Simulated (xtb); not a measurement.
**One shape, several levels: quartet C3H5BCl**

Aim: a comparison of 3 runs (GFN2-xTB, GFN0-xTB, GFN1-xTB) of quartet C3H5BCl. 

Program for the calculation: xtb 6.7.1.

6 further runs of the same task are left out: 6 set aside as unsound or not needed.

### 1 The structure to begin with

C3H5BCl: 10 atoms, total charge 0, spin state quartet. SMILES of the parent species: `ClB[C]1CC1`. Geometry: relaxed at GFN2-xTB. This is one conformer, not always the lowest. That shape belongs to the parent species and isn't relaxed for this state.

Bond lengths: Cl1–B2 1.732 Å, B2–C3 1.481 Å, C3–C4 1.463 Å, C3–C5 1.463 Å, C4–C5 1.509 Å, B2–H6 1.172 Å, C4–H7 1.083 Å, C4–H8 1.083 Å, C5–H9 1.083 Å, C5–H10 1.083 Å. Some angles: Cl1–B2–C3 118.1°, B2–C3–C4 148.8°, B2–C3–C5 149.1°, C4–C3–C5 62.1°, C3–C4–C5 59.0°, C3–C5–C4 59.0°, Cl1–B2–H6 118.1°, C3–B2–H6 123.7°, C3–C4–H7 118.7°, C3–C4–H8 118.5°.

### 2 Energy and forces at GFN2-xTB (run 1)

File mol.xyz:

```xyz
10

Cl    -2.904960    -0.085740     0.584140
B     -1.393950     0.738960     0.776120
C     -0.192320     0.152790     0.139130
C      0.403700    -0.915540    -0.663100
C      1.242430     0.223680    -0.138930
H     -1.380360     1.728900     1.403920
H      0.176920    -0.958550    -1.721170
H      0.513190    -1.896840    -0.218250
H      1.937250     0.036300     0.669910
H      1.598100     0.976050    -0.831760
```

Run with:

```bash
xtb --grad --gfn 2 -u 3 --parallel 1 -- mol.xyz | tee mol.out
```

Log:

```text
* xtb version 6.7.1
[...]
          :  # basis functions                  31          :
[...]
          :  # electrons                        27          :
[...]
          :  Hamiltonian                  GFN2-xTB          :
[...]
          :  net charge                          0          :
          :  unpaired electrons                  3          :
[...]
   *** convergence criteria satisfied after 15 iterations ***
[...]
         ::                     SUMMARY                     ::
         :::::::::::::::::::::::::::::::::::::::::::::::::::::
         :: total energy             -14.463545824165 Eh    ::
         :: gradient norm              0.142372220726 Eh/a0 ::
         :: HOMO-LUMO gap              2.494294416491 eV    ::
         ::.................................................::
         :: SCC energy               -14.633095239189 Eh    ::
         :: -> isotropic ES            0.029700827484 Eh    ::
         :: -> anisotropic ES          0.001770103022 Eh    ::
         :: -> anisotropic XC          0.005638614239 Eh    ::
         :: -> dispersion             -0.005172773957 Eh    ::
         :: repulsion energy           0.169549415024 Eh    ::
         :: add. restraining           0.000000000000 Eh    ::
         :: total charge               0.000000000001 e     ::
         :::::::::::::::::::::::::::::::::::::::::::::::::::::
[...]
        15        1.0000           -0.1493291              -4.0635 (HOMO)
        16                         -0.0576655              -1.5692 (LUMO)
[...]
     #   Z          covCN         q      C6AA      α(0)
     1  17 Cl       0.843    -0.121   102.848    15.514
     2   5 B        2.667     0.097    20.134     7.549
     3   6 C        2.883    -0.064    29.580     8.916
     4   6 C        3.806    -0.038    21.246     6.562
     5   6 C        3.806    -0.058    21.606     6.617
     6   1 H        0.938     0.019     2.740     2.588
     7   1 H        0.925     0.042     2.418     2.432
     8   1 H        0.925     0.042     2.420     2.432
     9   1 H        0.925     0.040     2.454     2.450
    10   1 H        0.925     0.039     2.455     2.450
[...]
     #   Z sym  total        # sym  WBO       # sym  WBO       # sym  WBO
 ---------------------------------------------------------------------------
     1  17 Cl   1.381 --     2 B    1.030     6 H    0.117     3 C    0.113
     2   5 B    2.662 --     1 Cl   1.030     3 C    0.831     6 H    0.747
     3   6 C    3.160 --     5 C    1.052     4 C    1.004     2 B    0.831
                             1 Cl   0.113
     4   6 C    3.955 --     3 C    1.004     7 H    0.952     8 H    0.952
                             5 C    0.911
     5   6 C    3.947 --     3 C    1.052     9 H    0.951    10 H    0.951
                             4 C    0.911
     6   1 H    0.959 --     2 B    0.747     1 Cl   0.117
     7   1 H    0.997 --     4 C    0.952
     8   1 H    0.997 --     4 C    0.952
     9   1 H    0.997 --     5 C    0.951
    10   1 H    0.997 --     5 C    0.951
[...]
molecular dipole:
                 x           y           z       tot (Debye)
 q only:        0.535       0.088      -0.061
   full:        0.619      -0.016      -0.146       1.618
molecular quadrupole (traceless):
[...]
          | TOTAL ENERGY              -14.463545824165 Eh   |
          | GRADIENT NORM               0.142372220726 Eh/α |
          | HOMO-LUMO GAP               2.494294416491 eV   |
           -------------------------------------------------
[...]
```

Standard error:

```text
normal termination of xtb
```

Run time: 0.026 s. Hardware: 1 thread of Intel Xeon 6975P-C (Granite Rapids), shared host.

### 3 Energy and gradient at GFN0-xTB (run 2)

File geom.xyz:

```xyz
10

Cl    -2.904960    -0.085740     0.584140
B     -1.393950     0.738960     0.776120
C     -0.192320     0.152790     0.139130
C      0.403700    -0.915540    -0.663100
C      1.242430     0.223680    -0.138930
H     -1.380360     1.728900     1.403920
H      0.176920    -0.958550    -1.721170
H      0.513190    -1.896840    -0.218250
H      1.937250     0.036300     0.669910
H      1.598100     0.976050    -0.831760
```

Run with:

```bash
xtb geom.xyz --grad --gfn 0 --uhf 3 --parallel 1 | tee xtb.out
```

Log (excerpt; [...] marks lines left out):

```text
* xtb version 6.7.1
[...]
          :  # basis functions                  36          :
[...]
          :  # electrons                        27          :
[...]
 Zeroth order Hamiltonian       ...        0 min,  0.000 sec ( 11.387%)
[...]
         ::                     SUMMARY                     ::
         :::::::::::::::::::::::::::::::::::::::::::::::::::::
         :: total energy             -14.423357262573 Eh    ::
         :: gradient norm              0.140800290539 Eh/a0 ::
         :: HOMO-LUMO gap              1.470164196142 eV    ::
         ::.................................................::
         :: H0 energy                -14.575678393901 Eh    ::
         :: repulsion energy           0.184779960913 Eh    ::
         :: electrostat energy        -0.018099236139 Eh    ::
         :: -> Gsolv                   0.000000000000 Eh    ::
         ::    -> Gsasa                0.000000000000 Eh    ::
         ::    -> Gshift               0.000000000000 Eh    ::
         :: dispersion energy         -0.002486659050 Eh    ::
         :: short-range corr.         -0.011872934396 Eh    ::
         :: add. restraining           0.000000000000 Eh    ::
         :: total charge              -0.000000000000 e     ::
         :::::::::::::::::::::::::::::::::::::::::::::::::::::
[...]
        15        1.0000           -0.2043520              -5.5607 (HOMO)
        16                         -0.1503245              -4.0905 (LUMO)
[...]
          | TOTAL ENERGY              -14.423357262573 Eh   |
          | GRADIENT NORM               0.140800290539 Eh/α |
          | HOMO-LUMO GAP               1.470164196142 eV   |
           -------------------------------------------------
[...]
```

Standard error:

```text
normal termination of xtb
```

Run time: 0.034 s. Hardware: 1 thread of Intel Xeon 6975P-C (Granite Rapids), shared host.

### 4 Energy and gradient at GFN1-xTB (run 3)

File struc.xyz:

```xyz
10

Cl    -2.904960    -0.085740     0.584140
B     -1.393950     0.738960     0.776120
C     -0.192320     0.152790     0.139130
C      0.403700    -0.915540    -0.663100
C      1.242430     0.223680    -0.138930
H     -1.380360     1.728900     1.403920
H      0.176920    -0.958550    -1.721170
H      0.513190    -1.896840    -0.218250
H      1.937250     0.036300     0.669910
H      1.598100     0.976050    -0.831760
```

Run with:

```bash
xtb struc.xyz -c 0 --uhf 3 --grad --gfn 1 --parallel 1 > out.txt
```

Log:

```text
* xtb version 6.7.1
[...]
          :  # basis functions                  36          :
[...]
          :  # electrons                        27          :
[...]
          :  Hamiltonian                  GFN1-xTB          :
[...]
          :  net charge                          0          :
          :  unpaired electrons                  3          :
[...]
   *** convergence criteria satisfied after 11 iterations ***
[...]
         ::                     SUMMARY                     ::
         :::::::::::::::::::::::::::::::::::::::::::::::::::::
         :: total energy             -14.384318382669 Eh    ::
         :: gradient norm              0.126383394390 Eh/a0 ::
         :: HOMO-LUMO gap              1.563889647151 eV    ::
         ::.................................................::
         :: SCC energy               -14.560661818398 Eh    ::
         :: -> electrostatic           0.001785822568 Eh    ::
         :: repulsion energy           0.179596975940 Eh    ::
         :: dispersion energy         -0.003253540211 Eh    ::
         :: halogen bond corr.         0.000000000000 Eh    ::
         :: add. restraining           0.000000000000 Eh    ::
         :: total charge               0.000000000000 e     ::
         :::::::::::::::::::::::::::::::::::::::::::::::::::::
[...]
        15        1.0000           -0.1793046              -4.8791 (HOMO)
        16                         -0.1218327              -3.3152 (LUMO)
[...]
     #   Z sym  total        # sym  WBO       # sym  WBO       # sym  WBO
 ---------------------------------------------------------------------------
     1  17 Cl   1.647 --     2 B    1.264     6 H    0.130     3 C    0.124
     2   5 B    2.920 --     1 Cl   1.264     3 C    0.868     6 H    0.739
     3   6 C    3.177 --     5 C    1.044     4 C    0.990     2 B    0.868
                             1 Cl   0.124
     4   6 C    3.961 --     3 C    0.990     7 H    0.959     8 H    0.959
                             5 C    0.916
     5   6 C    3.954 --     3 C    1.044     9 H    0.958    10 H    0.958
                             4 C    0.916
     6   1 H    0.955 --     2 B    0.739     1 Cl   0.130
     7   1 H    1.009 --     4 C    0.959
     8   1 H    1.009 --     4 C    0.959
     9   1 H    1.008 --     5 C    0.958
    10   1 H    1.008 --     5 C    0.958
[...]
          | TOTAL ENERGY              -14.384318382669 Eh   |
          | GRADIENT NORM               0.126383394390 Eh/α |
          | HOMO-LUMO GAP               1.563889647151 eV   |
           -------------------------------------------------
[...]
```

Standard error:

```text
normal termination of xtb
```

Wall time 0.025 s (1 thread of Intel Xeon 6975P-C (Granite Rapids), shared host).

### 5 All runs side by side

```csv
run,level,energy (Eh),dipole moment (D),HOMO energy (eV),LUMO energy (eV),wall time
1,GFN2-xTB,-14.463546,1.62,-4.06,-1.57,0.026 s
2,GFN0-xTB,-14.423357,2.50,-5.56,-4.09,0.034 s
3,GFN1-xTB,-14.384318,1.54,-4.88,-3.32,0.025 s
```

### 6 Summary of results

```
                          quantity         value
               run 3: total energy  -14.38432 Eh
              run 3: dipole moment        1.54 D
run 3: HOMO energy (partly filled)      -4.88 eV
                run 3: LUMO energy      -3.32 eV
          run 3: dispersion energy  -8.54 kJ/mol
   run 3: largest force on an atom    5.111 eV/Å
```

What this shows: The dipole moment (its size) runs from 1.54 D (GFN1-xTB) to 2.50 D (GFN0-xTB). Force-field and semi-empirical energies have zeros of their own, so their totals don't compare. All runs together took 0.085 s, the longest 0.034 s.
